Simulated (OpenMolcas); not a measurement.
# InPH4O (SMILES O[PH][InH2]): a chain of runs

We compute the energy (HF/ANO-R0), then a single-point energy (CASSCF(2,2)/ANO-R1), then an energy scan (CASPT2(2,2)/ANO-R1), then the energy along one coordinate (SC-NEVPT2(2,2)/ANO-R1), then an energy scan (MC-PDFT[tPBE](2,2)/ANO-R1) of InPH4O. 

Program for the calculation: OpenMolcas 26.06.

## (1) The molecule

The species is InPH4O (7 atoms), meant as a singlet with charge 0. As SMILES, `O[PH][InH2]`. The shape is that of a PBE0-D4/def2-TZVP optimisation. This is one conformer, not always the lowest.

Bond lengths: O1–P2 1.670 Å, P2–In3 2.503 Å, O1–H4 0.960 Å, P2–H5 1.430 Å, In3–H6 1.723 Å, In3–H7 1.728 Å. Angles: O1–P2–In3 100.9°, O1–P2–H5 100.1°, In3–P2–H5 92.3°, P2–O1–H4 109.0°, P2–In3–H6 120.5°, P2–In3–H7 117.4°, H6–In3–H7 122.0°.

## (2) A single-point energy at HF/ANO-R0 (sfX2C) (run 1)

Input file mol.xyz:

```xyz
7

O     -1.844500     0.146900     0.079200
P     -0.622800    -0.370000    -0.935500
In     1.396900     0.365900     0.345900
H     -2.634300     0.311800    -0.441900
H     -0.483700    -1.722100    -0.492200
H      1.278200     1.623200     1.518000
H      2.910100    -0.355700    -0.073500
```

Input file step1.input:

```
&GATEWAY
 Coord = mol.xyz
 Basis = ANO-R0
 Group = NoSym

&SEWARD

&SCF
 PrOrbitals = 0

&LOCALISATION
 Occupied
 Freeze
 Pipek-Mezey

&LOCALISATION
 FileOrb = $Project.LocOrb
 Virtual
 Pipek-Mezey
```

Launch:

```sh
$ export MOLCAS_MEM=1860
$ pymolcas step1.input > step1.log
```

The log of the run:

```text
--- Start Module: gateway ---
[...]
--- Stop Module: gateway /rc=_RC_ALL_IS_WELL_ ---
[...]
      Basis functions           45
[...]
       Convergence after  13 Iterations
[...]
::    Total SCF energy                              -6296.5291859698
[...]
      Total spin, S                                     0.0000000000
[...]
      Total electronic charge=   76.000000
      Total            charge=   -0.000000
[...]
      Dipole Moment (debye):
      Origin of the operator (angstrom)=    0.6799    0.1976    0.0756
                   X= -3.0332E+00               Y=  1.2817E-01               Z= -1.3340E+00           Total=  3.3161E+00
      Quadrupole Moment (debye*angstrom):
[...]
--- Start Module: localisation ---
[...]
--- Stop Module: localisation /rc=_RC_ALL_IS_WELL_ ---
--- Start Module: localisation ---
[...]
--- Stop Module: localisation /rc=_RC_ALL_IS_WELL_ ---
[...]
```

It took 5.4 s on 1 thread of Arm Neoverse V1, shared host; peak memory 0.42 GiB.

## (3) A single-point energy at CASSCF(2,2)/ANO-R1 (sfX2C, RICD fitting) (run 2)

mol.xyz is that of step 2.

Input file step2.input:

```
* H4InOP CASSCF
>>> EXPORT MOLCAS_PRINT=2
&GATEWAY
Coord
mol.xyz
Basis
ANO-R0
Group
NoSym
&SEWARD
&RASSCF
FileOrb
$CurrDir/step1.LocOrb
Alter
2
1 36 38
1 39 40
Spin
1
Nactel
2 0 0
Inactive
37
Ras2
2
OrbListing
Nothing
>>> COPY $Project.RunFile RUNFIL1
>>> COPY $Project.RasOrb INPORB
&GATEWAY
Coord
mol.xyz
Basis
ANO-R1
Group
NoSym
RICD
&SEWARD
>>> COPY $Project.RunFile RUNFIL2
&EXPBAS
&RASSCF
FileOrb
$Project.ExpOrb
Spin
1
Nactel
2 0 0
Inactive
37
Ras2
2
OrbListing
Nothing
OrbAppear
Compact
```

Launch:

```sh
$ export MOLCAS_MEM=1860
$ pymolcas step2.input > step2.log
```

The log of the run:

```text
--- Start Module: gateway ---
[...]
      Basis functions           45
[...]
      Number of active orbitals                  2
[...]
      Spin quantum number                      0.0
[...]
      Active orbitals                            2
[...]
      Number of CSFs                             3
[...]
      Number of root(s) required                 1
[...]
      Convergence after 10 iterations
[...]
      printout of CI-coefficients larger than  0.05 for root  1
      energy=   -6296.536546
      conf/sym  11     Coeff  Weight
             1  20   0.99481 0.98965
             3  02  -0.10175 0.01035
      Natural orbitals and occupation numbers for root  1
      sym 1:   1.979293   0.020707
      ************************************************************************************************************************
      *                                                    Final results                                                     *
[...]
::    RASSCF root number  1 Total energy:  -6296.53654551
[...]
      Basis functions           95
[...]
      Convergence after 16 iterations
[...]
      Natural orbitals and occupation numbers for root  1
      sym 1:   1.970833   0.029167
      ************************************************************************************************************************
      *                                                    Final results                                                     *
[...]
::    RASSCF root number  1 Total energy:  -6297.13515306
[...]
      Total electronic charge=   76.000000
      Total            charge=   -0.000000
[...]
      Dipole Moment (debye):
      Origin of the operator (angstrom)=    0.6799    0.1976    0.0756
                   X= -4.3426E-01               Y= -6.9516E-02               Z= -3.7211E-01           Total=  5.7609E-01
      Quadrupole Moment (debye*angstrom):
[...]
```

Run time: 23 s. Hardware: 1 thread of Arm Neoverse V1, shared host; peak memory 0.42 GiB.

## (4) The energy along one coordinate at CASPT2(2,2)/ANO-R1 (sfX2C, RICD fitting, ipea shift 0.25 Eh, pt2 variant SS) (run 3)

Input file step3.inp:

```
>>> EXPORT MOLCAS_PRINT=2
>>> COPY $CurrDir/step2.RasOrb $Project.RasOrb
>>> ForEach K in (1, 2, 3, 4, 5, 6, 7, 8, 9)
&GATEWAY
COORD = $CurrDir/point$K.xyz
BASIS = ANO-R1
GROUP = NoSym
RICD
&SEWARD
&RASSCF
FILEORB = $Project.RasOrb
SPIN = 1
NACTEL = 2 0 0
INACTIVE = 37
RAS2 = 2
ORBLISTING = Nothing
ORBAPPEAR = Compact
&CASPT2
IMAGINARY = 0.2
FROZEN = 24
>>> EndDo
```

Launch:

```sh
$ export MOLCAS_MEM=1860
$ pymolcas step3.inp > step3.log
```

The log of the run:

```text
[...]
      Basis functions           95
[...]
      Number of active orbitals                  2
[...]
      Spin quantum number                      0.0
[...]
      Active orbitals                            2
[...]
      Number of CSFs                             3
[...]
      Number of root(s) required                 1
[...]
      Convergence after 11 iterations
[...]
      printout of CI-coefficients larger than  0.05 for root  1
      energy=   -6297.124090
      conf/sym  11     Coeff  Weight
             1  20   0.99445 0.98894
             3  02  -0.10517 0.01106
      Natural orbitals and occupation numbers for root  1
      sym 1:   1.977881   0.022119
      ************************************************************************************************************************
      *                                                    Final results                                                     *
[...]
::    RASSCF root number  1 Total energy:  -6297.12409045
[...]
::    CASPT2 Root  1     Total energy:  -6297.83645405
[...]
      Convergence after 11 iterations
[...]
      Natural orbitals and occupation numbers for root  1
      sym 1:   1.970833   0.029167
      ************************************************************************************************************************
      *                                                    Final results                                                     *
[...]
      Convergence after 12 iterations
[...]
      Convergence after 13 iterations
[...]
      Convergence after 13 iterations
[...]
::    RASSCF root number  1 Total energy:  -6297.03420171
[...]
::    CASPT2 Root  1     Total energy:  -6297.73450884
[...]
      Convergence after 11 iterations
[...]
::    RASSCF root number  1 Total energy:  -6297.03125006
[...]
      Reference weight:           0.83773
[...]
::    CASPT2 Root  1     Total energy:  -6297.73142773
[...]
```

It took 2.7 min on 1 thread of Arm Neoverse V1, shared host; peak memory 0.28 GiB.

The scan, from its lowest point:

```tsv
H6–In3 (Å)	energy (kJ/mol)
1.551	20.4
1.723	0.0
1.895	15.3
2.154	65.4
2.498	139.4
2.929	212.5
3.446	262.8
4.135	288.1
5.169	296.2
```

## (5) An energy scan at SC-NEVPT2(2,2)/ANO-R1 (sfX2C, RICD fitting, pt2 variant SC-NEVPT2) (run 4)

Input file step4.inp:

```
>>> COPY $CurrDir/step2.RasOrb $Project.RasOrb
>>> ForEach K in (1, 2, 3, 4, 5, 6, 7, 8, 9)

&gateway
 coord
 $CurrDir/point$K.xyz
 basis
 ANO-R1
 group
 NoSym
 ricd

&seward

&rasscf
 fileorb
 $Project.RasOrb
 spin
 1
 nactel
 2 0 0
 inactive
 37
 ras2
 2
 orblisting
 Nothing
 orbappear
 Compact

&caspt2
 sc-nevpt2
 frozen
 24
>>> EndDo
```

Launch:

```sh
$ export MOLCAS_MEM=1860
$ pymolcas step4.inp > step4.log
```

The log of the run:

```text
--- Start Module: gateway ---
[...]
      Basis functions           95
[...]
      Number of active orbitals                  2
[...]
      Spin quantum number                      0.0
[...]
      Active orbitals                            2
[...]
      Number of CSFs                             3
[...]
      Number of root(s) required                 1
[...]
      Convergence after 11 iterations
[...]
      printout of CI-coefficients larger than  0.05 for root  1
      energy=   -6297.124090
      conf/sym  11     Coeff  Weight
             1  20   0.99445 0.98894
             3  02  -0.10517 0.01106
      Natural orbitals and occupation numbers for root  1
      sym 1:   1.977881   0.022119
      ************************************************************************************************************************
      *                                                    Final results                                                     *
[...]
::    RASSCF root number  1 Total energy:  -6297.12409045
[...]
::    SC-NEVPT2 Root  1     Total energy:  -6297.83218551
[...]
      Convergence after 11 iterations
[...]
      Natural orbitals and occupation numbers for root  1
      sym 1:   1.970833   0.029167
      ************************************************************************************************************************
      *                                                    Final results                                                     *
[...]
      Convergence after 12 iterations
[...]
      Convergence after 13 iterations
[...]
      Convergence after 13 iterations
[...]
::    RASSCF root number  1 Total energy:  -6297.03420171
[...]
::    SC-NEVPT2 Root  1     Total energy:  -6297.73406503
[...]
      Convergence after 11 iterations
[...]
::    RASSCF root number  1 Total energy:  -6297.03125006
[...]
::    SC-NEVPT2 Root  1     Total energy:  -6297.73125336
[...]
```

Wall time 2.6 min (1 thread of Arm Neoverse V1, shared host); peak memory 0.28 GiB.

The scan, from its lowest point:

```tsv
H6–In3 (Å)	energy (kJ/mol)
1.551	21.6
1.723	0.0
1.895	14.1
2.154	62.8
2.498	135.4
2.929	206.9
3.446	255.6
4.135	279.3
5.169	286.6
```

## (6) The energy along one coordinate at MC-PDFT[tPBE](2,2)/ANO-R1 (sfX2C, RICD fitting) (run 5)

Input file step5.input:

```
>>> COPY $CurrDir/step2.RasOrb $Project.RasOrb
>>> ForEach K in (1, 2, 3, 4, 5, 6, 7, 8, 9)

&GATEWAY
  Coord=$CurrDir/point$K.xyz
  Basis=ANO-R1
  Group=NoSym
  RICD

&SEWARD

&RASSCF
  FileOrb=$Project.RasOrb
  Spin=1
  Nactel=2 0 0
  Inactive=37
  Ras2=2
  OrbListing=Nothing
  OrbAppear=Compact

&MCPDFT
  KSDFT=T:PBE
>>> EndDo
```

Launch:

```sh
$ export MOLCAS_MEM=1860
$ pymolcas step5.input > step5.log
```

The log of the run:

```text
--- Start Module: gateway ---
[...]
      Basis functions           95
[...]
      Number of active orbitals                  2
[...]
      Spin quantum number                      0.0
[...]
      Active orbitals                            2
[...]
      Number of CSFs                             3
[...]
      Number of root(s) required                 1
[...]
      Convergence after 11 iterations
[...]
      printout of CI-coefficients larger than  0.05 for root  1
      energy=   -6297.124090
      conf/sym  11     Coeff  Weight
             1  20   0.99445 0.98894
             3  02  -0.10517 0.01106
      Natural orbitals and occupation numbers for root  1
      sym 1:   1.977881   0.022119
      ************************************************************************************************************************
      *                                                    Final results                                                     *
[...]
::    RASSCF root number  1 Total energy:  -6297.12409045
[...]
::    MCPDFT root number  1 Total energy:  -6300.16553650
[...]
      Convergence after 11 iterations
[...]
      Natural orbitals and occupation numbers for root  1
      sym 1:   1.970833   0.029167
      ************************************************************************************************************************
      *                                                    Final results                                                     *
[...]
      Convergence after 12 iterations
[...]
      Convergence after 13 iterations
[...]
      Convergence after 13 iterations
[...]
::    RASSCF root number  1 Total energy:  -6297.03420171
[...]
::    MCPDFT root number  1 Total energy:  -6300.06391146
[...]
      Convergence after 11 iterations
[...]
::    RASSCF root number  1 Total energy:  -6297.03125006
[...]
::    MCPDFT root number  1 Total energy:  -6300.06169053
[...]
```

Wall time 2.7 min (1 thread of Arm Neoverse V1, shared host); peak memory 0.28 GiB.

The scan, from its lowest point:

```tsv
H6–In3 (Å)	energy (kJ/mol)
1.551	22.6
1.723	0.0
1.895	12.1
2.154	58.1
2.498	129.6
2.929	204.9
3.446	261.2
4.135	289.4
5.169	295.2
```

## (7) Summary of results

| quantity | value |
| --- | --- |
| run 1, HF/ANO-R0: total energy | -6296.52919 Eh |
| run 1, HF/ANO-R0: dipole moment | 3.32 D |
| run 1, HF/ANO-R0: HOMO energy | -9.51 eV |
| run 1, HF/ANO-R0: LUMO energy | -0.69 eV |
| run 1, HF/ANO-R0: HOMO–LUMO gap | 8.82 eV |
| run 2, CASSCF(2,2)/ANO-R1: total energy | -6297.13515 Eh |
| run 2, CASSCF(2,2)/ANO-R1: dipole moment (CASSCF density) | 0.58 D |
| run 3, CASPT2(2,2)/ANO-R1: lowest energy of the scan | -6297.84423 Eh |
| run 4, SC-NEVPT2(2,2)/ANO-R1: lowest energy of the scan | -6297.84043 Eh |
| run 5, MC-PDFT[tPBE](2,2)/ANO-R1: lowest energy of the scan | -6300.17413 Eh |

Mulliken charges (run 1, HF/ANO-R0) run from -0.49 on O1 to +0.92 on In3. Mulliken charges (run 2, CASSCF(2,2)/ANO-R1) run from -0.49 on O1 to +0.79 on In3.
